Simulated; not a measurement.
# Ge6MoW2: a trial structure relaxed, part 3 of 3

The task: take a trial cell of Ge6MoW2 to zero force and stress.

DFT PBE, scalar-relativistic, plane waves, PAW.

### 4 Spin check on a coarse mesh

Input file input.yaml:

```yaml
crystal:
  lattice:
    - [0.0, 4.1435220634, 7.0970520443]
    - [2.3598571453, 0.0, 7.0970520443]
    - [2.3598571453, 4.1435220634, 0.0]
  atoms:
    - { symbol: Ge, position: [0.1712211404, 0.4958117572, 0.5041882428] }
    - { symbol: Ge, position: [0.5041882428, 0.8287788596, 0.1712211404] }
    - { symbol: Ge, position: [0.8378179357, 0.1621820643, 0.8378179357] }
    - { symbol: Ge, position: [0.4958117572, 0.1712211404, 0.8287788596] }
    - { symbol: Ge, position: [0.8287788596, 0.5041882428, 0.4958117572] }
    - { symbol: Ge, position: [0.1621820643, 0.8378179357, 0.1621820643] }
    - { symbol: Mo, position: [0.5, 0.5, 0.5], spin: 1.0 }
    - { symbol: W, position: [0.8336621506, 0.8336621506, 0.1663378494] }
    - { symbol: W, position: [0.1663378494, 0.1663378494, 0.8336621506] }
basis:
  ecutwfc: 420
kpoints:
  mp_grid: { grid: [4, 4, 4] }
hamiltonian:
  xc: pbe
scf:
  occupations: { method: gaussian, width: 0.1 }
  lower_state_search: "off"
output:
  forces: true
  stress: true
  eigenvalues: true
  populations: true
magnetization:
  spin_polarized: true
```

Launch:

```
dft run input.yaml --threads 1 --pin off --max-ram 2560MiB --backend cpu --events-out ev --progress --plain --runs-dir out
```

Log, cut to the lines that bear on the results:

```text
[...]
SCF converged after 15 iterations
Magnetization: 0.0000 μB (63.0000 up, 63.0000 down)
Absolute magnetization: 0.0000 μB (∫|ρ↑−ρ↓|, with the PAW one-centre terms)
Spin contamination: 0.0000 ħ² per cell (⟨S²⟩ above its minimum at these occupations)
[...]
Free energy (F): -51495.599175 eV
[...]
E sigma→0 (E₀):  -51495.593002 eV
Entropy (-TS):   -0.012345 eV (-1.372 meV/atom)
Fermi energy:    16.969088 eV
[...]
--- Band table (eV; the first three rows and the last of 36) ---
[...]
--- Löwdin populations: 9 sites ---
  site symbol       q [e]    m [muB]
     0     Ge     14.0399    -0.0000
     1     Ge     14.0399    -0.0000
     2     Ge     14.0115     0.0000
     3     Ge     14.0399    -0.0000
     4     Ge     14.0399    -0.0000
     5     Ge     14.0115     0.0000
     6     Mo     13.9479    -0.0000
     7      W     13.7416     0.0000
     8      W     13.7416     0.0000
  spilling = 0.003066 (of n_electrons = 126.000000)
```

It took 38 s on 1 thread of Intel Xeon at 2.70GHz, shared host; peak memory 0.7 GiB.

Per atom:

```csv
atom,Löwdin electrons
Ge1,14.04
Ge2,14.04
Ge3,14.01
Ge4,14.04
Ge5,14.04
Ge6,14.01
Mo7,13.95
W8,13.74
W9,13.74
```

The Löwdin counts miss 0.39 of the 126 electrons, which the atomic orbitals do not span, so they are no charges.

The same cell is solved with trial moments on Mo. The largest site moment that stays is 0.00 μB and the cell's total 0.00 μB. The workflow keeps spin only above 0.25 μB on a site, so the next run goes without spin.

### 5 Final relaxation

The end of the coarse run is made exact in the group found at a tolerance of 0.06 Å and reduced to its primitive cell.

input.yaml, as its differences from that of step 4:

```diff
@@ -12,3 +12,3 @@
     - { symbol: Ge, position: [0.1621820643, 0.8378179357, 0.1621820643] }
-    - { symbol: Mo, position: [0.5, 0.5, 0.5], spin: 1.0 }
+    - { symbol: Mo, position: [0.5, 0.5, 0.5] }
     - { symbol: W, position: [0.8336621506, 0.8336621506, 0.1663378494] }
@@ -18,3 +18,3 @@
 kpoints:
-  mp_grid: { grid: [4, 4, 4] }
+  mp_grid: { grid: [10, 10, 10] }
 hamiltonian:
@@ -23,3 +23,2 @@
   occupations: { method: gaussian, width: 0.1 }
-  lower_state_search: "off"
 output:
@@ -28,4 +27,6 @@
   eigenvalues: true
-  populations: true
-magnetization:
-  spin_polarized: true
+relax:
+  adjacent_minimum: "off"
+  f_tol: 0.01
+  max_steps: 80
+  cell: { stress_tol: 0.05 }
```

Launch:

```
dft run input.yaml --threads 1 --pin off --max-ram 2560MiB --backend cpu --events-out ev --progress --plain --runs-dir out
```

Log:

```text
Warning: RAYON_NUM_THREADS=1 ignored (pool sized by the plan → 1); use --threads N
[... 10 set-up lines as earlier in the session ...]
Crystal: 9 atoms, lattice volume = 138.792 Å³
Basis set: ecut = 420 eV, 2685 PW (Γ), exchange–correlation on 120×100×64 points (8 copies of the dense FFT grid, shifted against one another)
Bands: 76, of which v1, the nominal top of the filled ones, is band 63 counted from 1 (62 counted from 0)
[... 1 set-up line as earlier in the session ...]
Space group: Fmmm (ITA 69), of the structure as read, at distance tolerance 5.2e-5 Å
k-points: 171 of 1000
[... 10 set-up lines as earlier in the session ...]
SCF iter   1: F=—  HF=-51495.561262 eV  |F-HF|=—  |Δ(HF+E_count)|=         —  Δρ=3.42e-3  dr2=2.07e-2  ethr=1.77e-3  ⟨swp⟩=5.7  Hψ=52447  notcnv=0  defer=27
preconditioner: auto → Kerker (q_TF=auto, 2.685 Å⁻¹)  [metal: Δε(μ)=0.004 eV  Ē_g=19.284 eV  σ=0.100 eV  W_gap=0.02  n_scr=42 (ndim 8)  ℏωp=31.8 eV  f_vac=0.000  D(μ)=2.56/eV (n_scr^D=18)]
SCF iter   2: F=—  HF=-51495.561284 eV  |F-HF|=—  |Δ(HF+E_count)|=   2.20e-5  Δρ=1.94e-3  dr2=7.68e-3  ethr=1.64e-5  ⟨swp⟩=1.0  Hψ=15057  notcnv=0  defer=37
SCF iter   3: F=—  HF=-51495.561204 eV  |F-HF|=—  |Δ(HF+E_count)|=   8.02e-5  Δρ=3.27e-4  dr2=4.16e-4  ethr=6.10e-6  ⟨swp⟩=2.0  Hψ=13927  notcnv=0  defer=37
SCF iter   4: F=—  HF=-51495.561106 eV  |F-HF|=—  |Δ(HF+E_count)|=   9.83e-5  Δρ=1.33e-4  dr2=6.75e-5  ethr=3.30e-7  ⟨swp⟩=2.0  Hψ=20543  notcnv=0  defer=37
SCF iter   5: F=—  HF=-51495.561157 eV  |F-HF|=—  |Δ(HF+E_count)|=   5.11e-5  Δρ=5.95e-5  dr2=5.82e-6  ethr=5.36e-8  ⟨swp⟩=2.0  Hψ=20664  notcnv=0  defer=37
SCF iter   6: F=—  HF=-51495.561157 eV  |F-HF|=—  |Δ(HF+E_count)|=   2.67e-7  Δρ=1.14e-5  dr2=4.76e-7  ethr=4.62e-9  ⟨swp⟩=2.0  Hψ=14794  notcnv=0  defer=37
SCF iter   7: F=-51495.561157 eV  HF=-51495.561157 eV  |F-HF|=1.54e-8  |Δ(HF+E_count)|=   5.36e-8  Δρ=3.04e-6  dr2=2.32e-8  ethr=7.94e-11  ⟨swp⟩=8.1  Hψ=48639  notcnv=0
SCF 1 converged in 7 iterations: F = -51495.561157 eV  dr2 = 2.32e-8
relax step   1: F+E_penalty+E_count = -51495.56115714 eV  Δ(F+E_penalty+E_count) = +0.000e0 eV  max|allowed force component| = 5.978e-3 eV/Å  Δτ_max = 0.0000 Å  P = -0.032 GPa  Ω = 138.792 Å³  (7 SCF iters, dr2 threshold 1.00e-7 eV, accepted)
Crystal: 9 atoms, lattice volume = 138.724 Å³
[... 2 set-up lines as earlier in the session ...]
iter 1 solved again at ethr=1.07e-7 eV; its pass at ethr=3.10e-3 eV (dr2=1.35e-4 eV) is discarded
SCF iter   1: F=—  HF=-51495.561430 eV  |F-HF|=—  |Δ(HF+E_count)|=         —  Δρ=3.76e-4  dr2=2.18e-4  ethr=1.07e-7  ⟨swp⟩=3.0  Hψ=56788  notcnv=0
preconditioner: auto → Kerker (q_TF=auto, 2.685 Å⁻¹)  [metal: Δε(μ)=0.010 eV  Ē_g=19.303 eV  σ=0.100 eV  W_gap=0.06  n_scr=42 (ndim 8)  ℏωp=31.8 eV  f_vac=0.000  D(μ)=2.64/eV (n_scr^D=18)]
SCF iter   2: F=—  HF=-51495.561382 eV  |F-HF|=—  |Δ(HF+E_count)|=   4.77e-5  Δρ=2.26e-4  dr2=8.62e-5  ethr=1.07e-7  ⟨swp⟩=1.0  Hψ=12997  notcnv=0
SCF iter   3: F=—  HF=-51495.561353 eV  |F-HF|=—  |Δ(HF+E_count)|=   2.95e-5  Δρ=3.14e-5  dr2=1.79e-6  ethr=6.84e-8  ⟨swp⟩=2.0  Hψ=16362  notcnv=0
iter 4 did not close the SCF: its close was put off for the readings that it lacked (scf_convergence_deferred on its scf_iter line)
SCF iter   4: F=-51495.561352 eV  HF=-51495.561352 eV  |F-HF|=3.95e-7  |Δ(HF+E_count)|=   2.38e-7  Δρ=1.04e-5  dr2=1.06e-7  ethr=1.42e-9  ⟨swp⟩=2.0  Hψ=21705  notcnv=0
iter 5 did not close the SCF: its close was put off for the readings that it lacked (scf_convergence_deferred on its scf_iter line)
SCF iter   5: F=-51495.561352 eV  HF=-51495.561352 eV  |F-HF|=2.74e-8  |Δ(HF+E_count)|=   1.70e-7  Δρ=3.69e-6  dr2=3.60e-8  ethr=8.38e-11  ⟨swp⟩=2.0  Hψ=21652  notcnv=0
SCF iter   6: F=-51495.561352 eV  HF=-51495.561352 eV  |F-HF|=5.03e-9  |Δ(HF+E_count)|=   4.10e-9  Δρ=9.60e-7  dr2=5.68e-9  ethr=2.86e-11  ⟨swp⟩=2.0  Hψ=30401  notcnv=0
SCF 2 converged in 6 iterations: F = -51495.561352 eV  dr2 = 5.68e-9
relax step   2: F+E_penalty+E_count = -51495.56135214 eV  Δ(F+E_penalty+E_count) = -1.950e-4 eV  max|allowed force component| = 1.022e-2 eV/Å  Δτ_max = 0.0009 Å  P = +0.050 GPa  Ω = 138.724 Å³  energy of the carried Pulay correction = +2.085e-5 eV  (6 SCF iters, dr2 threshold 4.70e-7 eV, accepted)
Crystal: 9 atoms, lattice volume = 138.769 Å³
iter 1 solved again at ethr=2.32e-8 eV; its pass at ethr=3.10e-3 eV (dr2=2.92e-5 eV) is discarded
SCF iter   1: F=—  HF=-51495.561563 eV  |F-HF|=—  |Δ(HF+E_count)|=         —  Δρ=1.63e-4  dr2=4.39e-5  ethr=2.32e-8  ⟨swp⟩=2.9  Hψ=52956  notcnv=0
preconditioner: auto → Kerker (q_TF=auto, 2.685 Å⁻¹)  [metal: Δε(μ)=0.010 eV  Ē_g=19.301 eV  σ=0.100 eV  W_gap=0.06  n_scr=42 (ndim 8)  ℏωp=31.8 eV  f_vac=0.000  D(μ)=2.63/eV (n_scr^D=18)]
SCF iter   2: F=—  HF=-51495.561552 eV  |F-HF|=—  |Δ(HF+E_count)|=   1.11e-5  Δρ=9.71e-5  dr2=1.76e-5  ethr=2.32e-8  ⟨swp⟩=1.0  Hψ=12996  notcnv=0
SCF iter   3: F=—  HF=-51495.561546 eV  |F-HF|=—  |Δ(HF+E_count)|=   5.54e-6  Δρ=1.40e-5  dr2=5.14e-7  ethr=1.40e-8  ⟨swp⟩=2.0  Hψ=16022  notcnv=0
iter 4 did not close the SCF: its close was put off for the readings that it lacked (scf_convergence_deferred on its scf_iter line)
SCF iter   4: F=-51495.561546 eV  HF=-51495.561546 eV  |F-HF|=1.08e-7  |Δ(HF+E_count)|=   8.08e-8  Δρ=5.33e-6  dr2=3.61e-8  ethr=4.08e-10  ⟨swp⟩=2.0  Hψ=21713  notcnv=0
iter 5 did not close the SCF: its close was put off for the readings that it lacked (scf_convergence_deferred on its scf_iter line)
SCF iter   5: F=-51495.561546 eV  HF=-51495.561546 eV  |F-HF|=8.00e-9  |Δ(HF+E_count)|=   4.50e-8  Δρ=2.02e-6  dr2=1.10e-8  ethr=2.86e-11  ⟨swp⟩=2.0  Hψ=21566  notcnv=0
SCF iter   6: F=-51495.561546 eV  HF=-51495.561546 eV  |F-HF|=1.35e-9  |Δ(HF+E_count)|=   1.46e-9  Δρ=5.07e-7  dr2=1.50e-9  ethr=8.72e-12  ⟨swp⟩=2.0  Hψ=29853  notcnv=0
SCF 3 converged in 6 iterations: F = -51495.561546 eV  dr2 = 1.50e-9
relax step   3: F+E_penalty+E_count = -51495.56154630 eV  Δ(F+E_penalty+E_count) = -1.942e-4 eV  max|allowed force component| = 1.873e-3 eV/Å  Δτ_max = 0.0007 Å  P = -0.005 GPa  Ω = 138.769 Å³  energy of the carried Pulay correction = +7.038e-6 eV  (6 SCF iters, dr2 threshold 3.01e-7 eV, accepted)
[... 1 set-up line as earlier in the session ...]
iter 1 solved again at ethr=7.34e-9 eV; its pass at ethr=3.10e-3 eV (dr2=9.25e-6 eV) is discarded
SCF iter   1: F=—  HF=-51495.561334 eV  |F-HF|=—  |Δ(HF+E_count)|=         —  Δρ=2.47e-4  dr2=1.74e-6  ethr=7.34e-9  ⟨swp⟩=3.2  Hψ=89340  notcnv=0
SCF iter   2: F=—  HF=-51495.561487 eV  |F-HF|=—  |Δ(HF+E_count)|=   1.52e-4  Δρ=1.25e-4  dr2=4.49e-7  ethr=1.38e-9  ⟨swp⟩=1.0  Hψ=12996  notcnv=0
SCF iter   3: F=—  HF=-51495.561541 eV  |F-HF|=—  |Δ(HF+E_count)|=   5.40e-5  Δρ=2.19e-7  dr2=1.84e-10  ethr=3.57e-10  ⟨swp⟩=1.0  Hψ=12996  notcnv=0
iter 4 did not close the SCF: its close was put off for the readings that it lacked (scf_convergence_deferred on its scf_iter line)
SCF iter   4: F=-51495.561541 eV  HF=-51495.561541 eV  |F-HF|=5.82e-11  |Δ(HF+E_count)|=  2.47e-10  Δρ=1.10e-7  dr2=6.12e-11  ethr=1.00e-12  ⟨swp⟩=2.1  Hψ=19173  notcnv=0
iter 5 did not close the SCF: its close was put off for the readings that it lacked (scf_convergence_deferred on its scf_iter line)
SCF iter   5: F=-51495.561541 eV  HF=-51495.561541 eV  |F-HF|=5.09e-11  |Δ(HF+E_count)|=  7.28e-12  Δρ=6.32e-8  dr2=3.19e-11  ethr=1.00e-12  ⟨swp⟩=1.0  Hψ=12996  notcnv=0
iter 6 did not close the SCF: its close was put off for the readings that it lacked (scf_convergence_deferred on its scf_iter line)
SCF iter   6: F=-51495.561541 eV  HF=-51495.561541 eV  |F-HF|=7.28e-12  |Δ(HF+E_count)|=  1.46e-11  Δρ=2.49e-8  dr2=5.01e-12  ethr=1.00e-12  ⟨swp⟩=1.0  Hψ=12996  notcnv=0
iter 7 did not close the SCF: its close was put off for the readings that it lacked (scf_convergence_deferred on its scf_iter line)
SCF iter   7: F=-51495.561541 eV  HF=-51495.561541 eV  |F-HF|=0.00e0  |Δ(HF+E_count)|=    0.00e0  Δρ=5.84e-9  dr2=2.09e-13  ethr=1.00e-12  ⟨swp⟩=1.0  Hψ=12996  notcnv=0
SCF iter   8: F=-51495.561541 eV  HF=-51495.561541 eV  |F-HF|=0.00e0  |Δ(HF+E_count)|=    0.00e0  Δρ=9.70e-10  dr2=2.74e-15  ethr=1.00e-12  ⟨swp⟩=1.7  Hψ=27138  notcnv=0
SCF 4 converged in 8 iterations: F = -51495.561541 eV  dr2 = 2.74e-15
relax step   4: F+E_penalty+E_count = -51495.56154079 eV  Δ(F+E_penalty+E_count) = +5.506e-6 eV  max|allowed force component| = 1.899e-3 eV/Å  Δτ_max = 0.0000 Å  P = -0.005 GPa  Ω = 138.769 Å³  stress off target by 9.13e-3 GPa  SCF on the basis re-selected at this cell (its energy is not comparable with the rows above)  (8 SCF iters)
basis re-selected at this cell: Δ(F+E_penalty+E_count) = +5.506e-6 eV, ΔP = -0.000 GPa vs the last step (what re-selecting the basis moved, of the pressure what is left beyond the Pulay correction that the steps carried, after the strain that the cell walked since its last selection, with what the two solves' SCF thresholds leave and, on support functions, any second-order correction that the steps lacked; it is no measure of the basis error at this ecutwfc). This SCF's stress stands 9.13e-3 GPa from its target on what of the cell is left free (relax.cell.stress_tol is 5.00e-2 GPa) and its largest allowed force component is 1.90e-3 eV/Å (relax.f_tol is 1.00e-2 eV/Å): within both
SCF converged after 8 iterations
Free energy (F): -51495.561541 eV
Harris-Foulkes:  -51495.561541 eV  (|F-HF|=0.00e0)
Internal energy: -51495.548372 eV  (E = F + TS)
E sigma→0 (E₀):  -51495.554957 eV
Entropy (-TS):   -0.013168 eV (-1.463 meV/atom)
Fermi energy:    17.057392 eV
--- Per-component energies (eV) ---
  E_band       = -621.130137
  E_kinetic    = 2020.020616
  E_local      = -13752.153006  (includes V_loc(G=0)·N_el)
  E_nonlocal   = 2659.682217
  E_hartree    = 5914.740023
  E_xc         = -1176.147650
  E_vxc        = -1102.121939  (∫ρ·V_xc dr)
  E_paw        = -32448.804017  (= ΣΔE_a)
  E_vpaw       = -2276.039906  (= ΣTr[D̂ρ^β])
  E_aug_tail   = 0.001836  (compensation charges beyond the density's cutoff)
  E_ewald      = -14712.888391
  E_smearing   = -0.013168  (= −TS)
  E_closure    = -0.000000  (closes the sum)
  Σ components = -51495.561541   (vs F -51495.561541, Δ=0.00e0)
--- Forces (eV/Å), atoms counted from 1 ---
  atom   1  Ge     0.00000000     0.00007163     0.00087065
  atom   2  Ge     0.00000000     0.00007163    -0.00087065
  atom   3  Ge     0.00000000    -0.00033629     0.00000000
  atom   4  Ge    -0.00000000    -0.00007163     0.00087065
  atom   5  Ge    -0.00000000    -0.00007163    -0.00087065
  atom   6  Ge    -0.00000000     0.00033629    -0.00000000
  atom   7  Mo     0.00000000     0.00000000    -0.00000000
  atom   8  W      0.00000000     0.00000000    -0.00189943
  atom   9  W      0.00000000    -0.00000000     0.00189943
  max |Σ_I F_I| component: 1.51e-28 eV/Å
--- Stress (GPa, compression-positive) ---
       -0.009127      -0.000000      -0.000000
       -0.000000       0.000254       0.000000
       -0.000000       0.000000      -0.005273
  P = ⅓ Tr σ = -0.0047 GPa (-0.047 kbar)
--- Band table (eV; the first three rows and the last of 171) ---
  k-point 0: bands = ["-56.9213", "-56.9173", "-43.8608", "-21.2554", "-21.2530", "-21.1980", "-21.1934", "-21.1653", "-21.1530", "-18.0270", "-18.0151", "-17.9448", "-7.7241", "-7.7231", "-7.6831", "-7.6805", "-7.6681", "-7.6670", "-7.6645", "-7.6591", "-7.6513", "-7.6512", "-7.6475", "-7.6385", "-7.6375", "-7.6261", "-7.6209", "-7.6121", "-7.6114", "-7.6090", "-7.6066", "-7.5988", "-7.5976", "-7.5972", "-7.5951", "-7.5847", "-7.5772", "-7.5754", "-7.5718", "-7.5569", "-7.5358", "-7.5345", "3.3610", "6.1183", "6.2342", "10.7291", "10.7461", "10.9832", "11.2850", "11.4488", "11.6259", "11.7289", "12.1406", "14.3734", "14.4309", "14.4381", "14.7036", "14.7040", "14.8162", "14.8680", "15.0731", "15.2141", "17.6114", "19.5015", "19.6949", "19.8126", "19.8151", "19.9255", "20.0494", "20.2051", "20.4039", "20.4253", "20.4498", "20.4663", "20.5275", "20.5691"]
  k-point 1: bands = ["-56.9212", "-56.9174", "-43.8608", "-21.2565", "-21.2541", "-21.1972", "-21.1926", "-21.1651", "-21.1534", "-18.0269", "-18.0155", "-17.9449", "-7.7224", "-7.7216", "-7.6837", "-7.6791", "-7.6713", "-7.6705", "-7.6700", "-7.6645", "-7.6548", "-7.6492", "-7.6452", "-7.6407", "-7.6389", "-7.6317", "-7.6253", "-7.6077", "-7.6068", "-7.6055", "-7.6037", "-7.6016", "-7.5964", "-7.5945", "-7.5914", "-7.5818", "-7.5769", "-7.5730", "-7.5728", "-7.5564", "-7.5369", "-7.5354", "3.4667", "6.0356", "6.4818", "9.9200", "10.0499", "10.7291", "11.3193", "11.5706", "12.3301", "12.3723", "12.5287", "14.3226", "14.3608", "14.4086", "14.6122", "14.6882", "14.8826", "14.9187", "15.0463", "15.1554", "17.2954", "18.9425", "19.0897", "19.2364", "19.4900", "19.7538", "19.8785", "19.9992", "20.2532", "20.4889", "20.6342", "20.6820", "21.0019", "21.1984"]
  k-point 2: bands = ["-56.9209", "-56.9177", "-43.8607", "-21.2590", "-21.2565", "-21.1954", "-21.1910", "-21.1645", "-21.1545", "-18.0268", "-18.0164", "-17.9452", "-7.7178", "-7.7173", "-7.6872", "-7.6816", "-7.6788", "-7.6774", "-7.6751", "-7.6742", "-7.6628", "-7.6526", "-7.6483", "-7.6461", "-7.6418", "-7.6325", "-7.6288", "-7.6069", "-7.6040", "-7.5996", "-7.5970", "-7.5949", "-7.5931", "-7.5919", "-7.5836", "-7.5759", "-7.5752", "-7.5730", "-7.5675", "-7.5544", "-7.5397", "-7.5375", "3.7795", "6.0782", "6.9077", "8.8717", "9.1887", "10.2544", "11.3270", "11.7642", "12.6465", "13.1241", "13.2791", "14.1212", "14.3629", "14.4154", "14.5999", "14.6488", "15.0028", "15.0564", "15.1413", "15.2468", "16.5846", "18.1920", "18.2230", "18.7137", "19.1135", "19.3266", "19.4989", "19.9163", "20.5210", "20.6161", "20.7558", "20.9032", "21.2772", "21.5421"]
  k-point 170: bands = ["-56.9213", "-56.9173", "-43.8608", "-21.2559", "-21.2520", "-21.1975", "-21.1943", "-21.1649", "-21.1534", "-18.0271", "-18.0151", "-17.9448", "-7.7055", "-7.7013", "-7.6984", "-7.6850", "-7.6701", "-7.6655", "-7.6654", "-7.6623", "-7.6559", "-7.6517", "-7.6472", "-7.6386", "-7.6368", "-7.6353", "-7.6313", "-7.6132", "-7.6130", "-7.6081", "-7.6028", "-7.6025", "-7.5968", "-7.5926", "-7.5893", "-7.5796", "-7.5790", "-7.5738", "-7.5618", "-7.5550", "-7.5470", "-7.5419", "4.0542", "4.2635", "7.4566", "10.6741", "11.0133", "11.2871", "11.3088", "11.5586", "11.6834", "11.7314", "12.8666", "13.3565", "13.4548", "14.2981", "14.5220", "14.5407", "15.2590", "15.3552", "15.6886", "15.7131", "15.8251", "18.2652", "18.5532", "19.2358", "19.2564", "19.7972", "20.0571", "20.2618", "20.3952", "20.4747", "20.4804", "20.6814", "20.7467", "21.0550"]
--- Relaxed structure (3 steps of the walk, 3 accepted, 1 SCFs on fresh bases) ---
  F+E_penalty+E_count = -51495.56154079 eV   max|allowed force component| = 1.899e-3 eV/Å   (the final SCF, on the basis selected at the relaxed cell)
  cell:  # Å, volume = 138.7690 Å³
    - [0.0, 4.144179435552968, 7.087851818187729]
    - [2.3621601879427048, 0.0, 7.087851818187729]
    - [2.3621601879427048, 4.144179435552968, 0.0]
  atoms:
    - { symbol: Ge, position: [0.17126155192238252, 0.4957823925227263, 0.5042176074772735] }
    - { symbol: Ge, position: [0.5042176074772735, 0.8287384480776174, 0.17126155192238246] }
    - { symbol: Ge, position: [0.83779060517414, 0.1622093948258601, 0.8377906051741397] }
    - { symbol: Ge, position: [0.49578239252272643, 0.1712615519223824, 0.8287384480776174] }
    - { symbol: Ge, position: [0.8287384480776175, 0.5042176074772734, 0.4957823925227264] }
    - { symbol: Ge, position: [0.16220939482586022, 0.8377906051741397, 0.16220939482586005] }
    - { symbol: Mo, position: [0.5, 0.49999999999999994, 0.5] }
    - { symbol: W, position: [0.8336481794987494, 0.8336481794987494, 0.16635182050125064] }
    - { symbol: W, position: [0.16635182050125086, 0.16635182050125075, 0.8336481794987491] }
```

Wall time 8.4 min (1 thread of Intel Xeon at 2.70GHz, shared host); peak memory 1.4 GiB.

The steps of the relaxation:

```csv
step,energy from step 1 (eV/cell),largest force component (eV/Å),pressure (GPa),volume (Å³)
1,0.0000,0.0060,-0.03,138.79
2,-0.0002,0.0102,0.05,138.72
3,-0.0004,0.0019,0.00,138.77
4,-0.0004,0.0019,0.00,138.77
```

Step 1 is the start. Step 4 repeats the geometry before it on a plane-wave basis chosen anew for that cell, so its energy need not be comparable with the rows above.

Lengths and angles in the start's conventional setting:

|  | before | after | change |
| --- | --- | --- | --- |
| a (Å) | 4.720 | 4.724 | +0.1 % |
| b (Å) | 8.287 | 8.288 | 0.0 % |
| c (Å) | 14.194 | 14.176 | -0.1 % |
| volume (Å³/atom) | 15.42 | 15.42 | 0.0 % |
| shortest distance (Å) | 2.688 | 2.689 | 0.0 % |
| space group (0.01 Å) | Fmmm | Fmmm | same |

Forces and stress were held to the start's 8 operations: a distortion of lower symmetry was not tested.

### 6 Summary of results

The summary covers parts 1 to 3. Changes of volume or cell count from the first structure of part 1.

| quantity | value |
| --- | --- |
| symmetry at the end (tolerance 0.05 Å) | space group Fmmm (No. 69) |
| conventional cell | a = 4.724 Å, b = 8.288 Å, c = 14.176 Å, α = 90.00°, β = 90.00°, γ = 90.00° |
| volume | 15.42 Å³/atom |
| energy over the elements | 0.00 eV/atom |
| gap on the mesh | none (metal) |

The space group Fmmm (No. 69) is kept, and the volume per atom shrinks by 17.6 % from the first guess. The formation energy of this structure is too near zero to say whether it is bound against the elements. No finished test with a distortion of lower symmetry is shown, so the end may be a saddle point. Spin-orbit coupling is left out for W. Other magnetic orders were not searched.
